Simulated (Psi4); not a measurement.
# UB3LYP/def2-SVPD run of C2H2FSi (SMILES C#C[SiH]F)

Aim: the vertical doublet–quartet gap of C2H2FSi at UB3LYP/def2-SVPD, from 2 runs. 

Program for the calculation: Psi4 1.11.

1 further run of the same task is left out (set aside as unsound or not needed).

### Step 1. The system as given

C2H2FSi: 6 atoms, total charge 0, spin state doublet. SMILES: `C#C[SiH]F`. Geometry: relaxed at PBE0-D4/def2-TZVP.

Bond lengths: C1–C2 1.209 Å, C2–Si3 1.806 Å, Si3–F4 1.599 Å, C1–H5 1.066 Å, Si3–H6 1.485 Å. Angles: C1–C2–Si3 173.2°, C2–Si3–F4 109.8°, C2–C1–H5 179.1°, C2–Si3–H6 111.2°, F4–Si3–H6 108.3°.

### Step 2. The energy at UB3LYP/def2-SVPD

Contents of c2h2fsi.json:

```json
{
  "schema_name": "qcschema_input",
  "schema_version": 1,
  "molecule": {
    "schema_name": "qcschema_molecule",
    "schema_version": 2,
    "symbols": ["C", "C", "Si", "F", "H", "H"],
    "geometry": [0.22317666, -1.28501376, -3.03433324, 0.22752303, -0.40383447, -0.92615477, 0.63929435, 0.88193518, 2.20871189, -0.90328909, -0.77913408, 4.20804213, 0.18953953, -2.05828969, -4.89495758, -0.29687597, 3.52320539, 2.35138622],
    "molecular_charge": 0,
    "molecular_multiplicity": 2,
    "fix_symmetry": "c1",
    "fix_com": true,
    "fix_orientation": true
  },
  "driver": "energy",
  "model": {
    "method": "b3lyp",
    "basis": "def2-SVPD"
  },
  "keywords": {
    "reference": "uks",
    "puream": true,
    "e_convergence": 1e-09,
    "d_convergence": 1e-08,
    "scf_type": "pk",
    "dft_radial_points": 99,
    "dft_spherical_points": 590,
    "maxiter": 200,
    "scf_properties": ["DIPOLE", "LOWDIN_CHARGES", "MAYER_INDICES"]
  }
}
```

Launch:

```
$ psi4 --qcschema c2h2fsi.json -n 1 --memory 1600MB
```

stdout:

```text
[...]
  Running in c1 symmetry.
[...]
  Nuclear repulsion =  130.576000817599237
[...]
  Multiplicity = 2
[...]
  Nalpha       = 19
  Nbeta        = 18
[...]
    Number of basis functions: 103
[...]
   @UKS iter   1:  -466.19642642924276   -3.40160e-01   6.98374e-03 ADIIS/DIIS
[...]
   @UKS iter  17:  -466.49535116081569   -1.08002e-12   2.80726e-09 DIIS
[...]
   @S^2 Observed:                7.537011065E-01
[...]
    Orbital Energies [Eh]
    ---------------------
    Alpha Occupied:
       1A    -66.185378     2A    -24.701223     3A    -10.220749
       4A    -10.196935     5A     -5.344862     6A     -3.709385
       7A     -3.707636     8A     -3.704362     9A     -1.185082
      10A     -0.765069    11A     -0.598916    12A     -0.548607
      13A     -0.486334    14A     -0.467384    15A     -0.458034
      16A     -0.388566    17A     -0.327331    18A     -0.316923
      19A     -0.227828
    Alpha Virtual:
      20A     -0.041979    21A     -0.012916    22A      0.021427
      23A      0.041543    24A      0.046814    25A      0.051635
[...]
  @UKS Final Energy:  -466.49535116081569
   => Energetics <=
    Nuclear Repulsion Energy =            130.5760008175992368
    One-Electron Energy =                -902.6000751093365579
    Two-Electron Energy =                 340.1601174929957097
    DFT Exchange-Correlation Energy =     -34.6313943620741114
    Empirical Dispersion Energy =           0.0000000000000000
    VV10 Nonlocal Energy =                  0.0000000000000000
    Total Energy =                       -466.4953511608156873
[...]
 Multipole Moments:
 ------------------------------------------------------------------------------------
     Multipole            Electronic (a.u.)      Nuclear  (a.u.)        Total (a.u.)
 ------------------------------------------------------------------------------------
 L = 1.  Multiply by 2.5417464519 to convert [e a0] to [Debye]
 Dipole X            :         -3.1732164            3.4173808            0.2441644
 Dipole Y            :          3.4928306           -3.3332879            0.1595427
 Dipole Z            :        -43.1134081           42.4878462           -0.6255619
 Magnitude           :                                                    0.6902158
[...]
```

The result, in JSON:

```text
{
 "driver": "energy",
 "model": {
  "method": "b3lyp",
  "basis": "def2-SVPD"
 },
 "success": true,
 "return_result": -466.4953511608157,
 "properties": {
  "calcinfo_nbasis": 103,
  "calcinfo_nmo": 103,
  "calcinfo_nalpha": 19,
  "calcinfo_nbeta": 18,
  "calcinfo_natom": 6,
  "nuclear_repulsion_energy": 130.57600081759924,
  "return_energy": -466.4953511608157,
  "scf_one_electron_energy": -902.6000751093366,
  "scf_two_electron_energy": 340.1601174929957,
  "scf_xc_energy": -34.63139436207411,
  "scf_dipole_moment": [0.24416443155215806, 0.15954274795722645, -0.6255618595595465],
  "scf_total_energy": -466.4953511608157,
  "scf_iterations": 17
 }
}
```

Wall time 32 s (1 thread of Intel Xeon Platinum 8488C (Sapphire Rapids), shared host); peak memory 0.66 GiB.

### Step 3. The quartet at the same level

Contents of job.py:

```python
import psi4

psi4.set_memory(1600000000)
psi4.set_num_threads(1)
psi4.set_output_file('psi4.out', False)

geom = psi4.geometry("""
0 4
C      0.118100    -0.680000    -1.605700
C      0.120400    -0.213700    -0.490100
Si     0.338300     0.466700     1.168800
F     -0.478000    -0.412300     2.226800
H      0.100300    -1.089200    -2.590300
H     -0.157100     1.864400     1.244300
symmetry c1
no_reorient
no_com
""")

options = {'reference': 'uks', 'puream': True, 'e_convergence': 1e-09, 'd_convergence': 1e-08, 'scf_type': 'pk', 'dft_radial_points': 99, 'dft_spherical_points': 590, 'maxiter': 200}
psi4.set_options(options)

e, wfn = psi4.energy('b3lyp/def2-SVPD', molecule=geom, return_wfn=True)
psi4.oeprop(wfn, 'MAYER_INDICES', 'DIPOLE', 'WIBERG_LOWDIN_INDICES')
print(f'total energy {e:.8f} hartree = {e * 27.211386:.5f} eV')
```

Launch:

```
$ python job.py
```

psi4.out:

```text
[...]
  Running in c1 symmetry.
[...]
  Nuclear repulsion =  130.576000701221858
[...]
  Multiplicity = 4
[...]
  Nalpha       = 20
  Nbeta        = 17
[...]
    Number of basis functions: 103
[...]
   @UKS iter   1:  -465.69465633653550    1.61610e-01   9.00781e-03 DIIS/ADIIS
[...]
   @UKS iter  22:  -466.30938112249254   -1.98952e-12   2.48080e-09 DIIS
[...]
   @S^2 Observed:                3.757920453E+00
[...]
    Orbital Energies [Eh]
    ---------------------
    Alpha Occupied:
       1A    -66.174462     2A    -24.689776     3A    -10.243535
       4A    -10.238809     5A     -5.332739     6A     -3.697645
       7A     -3.695403     8A     -3.692422     9A     -1.175203
      10A     -0.829434    11A     -0.610125    12A     -0.559834
      13A     -0.490360    14A     -0.460547    15A     -0.450592
      16A     -0.402101    17A     -0.385094    18A     -0.361244
      19A     -0.225795    20A     -0.137355
    Alpha Virtual:
      21A     -0.029556    22A      0.017254    23A      0.029692
      24A      0.038316    25A      0.047345    26A      0.085051
[...]
  @UKS Final Energy:  -466.30938112249254
   => Energetics <=
    Nuclear Repulsion Energy =            130.5760007012218580
    One-Electron Energy =                -902.2853994296451674
    Two-Electron Energy =                 340.0534449851217005
    DFT Exchange-Correlation Energy =     -34.6534273791908731
    Empirical Dispersion Energy =           0.0000000000000000
    VV10 Nonlocal Energy =                  0.0000000000000000
    Total Energy =                       -466.3093811224925389
[...]
 Multipole Moments:
 ------------------------------------------------------------------------------------
     Multipole            Electronic (a.u.)      Nuclear  (a.u.)        Total (a.u.)
 ------------------------------------------------------------------------------------
 L = 1.  Multiply by 2.5417464519 to convert [e a0] to [Debye]
 Dipole X            :         -3.2014095            3.4173807            0.2159712
 Dipole Y            :          3.3777997           -3.3332879            0.0445118
 Dipole Z            :        -43.3982102           42.4878463           -0.9103639
 Magnitude           :                                                    0.9366895
[...]
```

On the terminal:

```text
total energy -466.30938112 hartree = -12688.92457 eV
```

Run time: 41 s. Hardware: 1 thread of Intel Xeon Platinum 8488C (Sapphire Rapids), shared host; peak memory 0.65 GiB.

### Step 4. Summary of results

At UB3LYP/def2-SVPD:

```
                                        quantity          value
                           doublet: total energy  -466.49535 Eh
                          doublet: dipole moment         1.75 D
     doublet: HOMO energy (highest over α and β)       -6.20 eV
      doublet: LUMO energy (lowest over α and β)       -3.16 eV
                                   doublet: ⟨S²⟩          0.754
                           quartet: total energy  -466.30938 Eh
                          quartet: dipole moment         2.38 D
     quartet: HOMO energy (highest over α and β)       -3.74 eV
                                   quartet: ⟨S²⟩          3.758
vertical energy of the quartet above the doublet       5.061 eV
```

In words: At this shape the quartet lies 5.06 eV (117 kcal/mol) above the doublet.
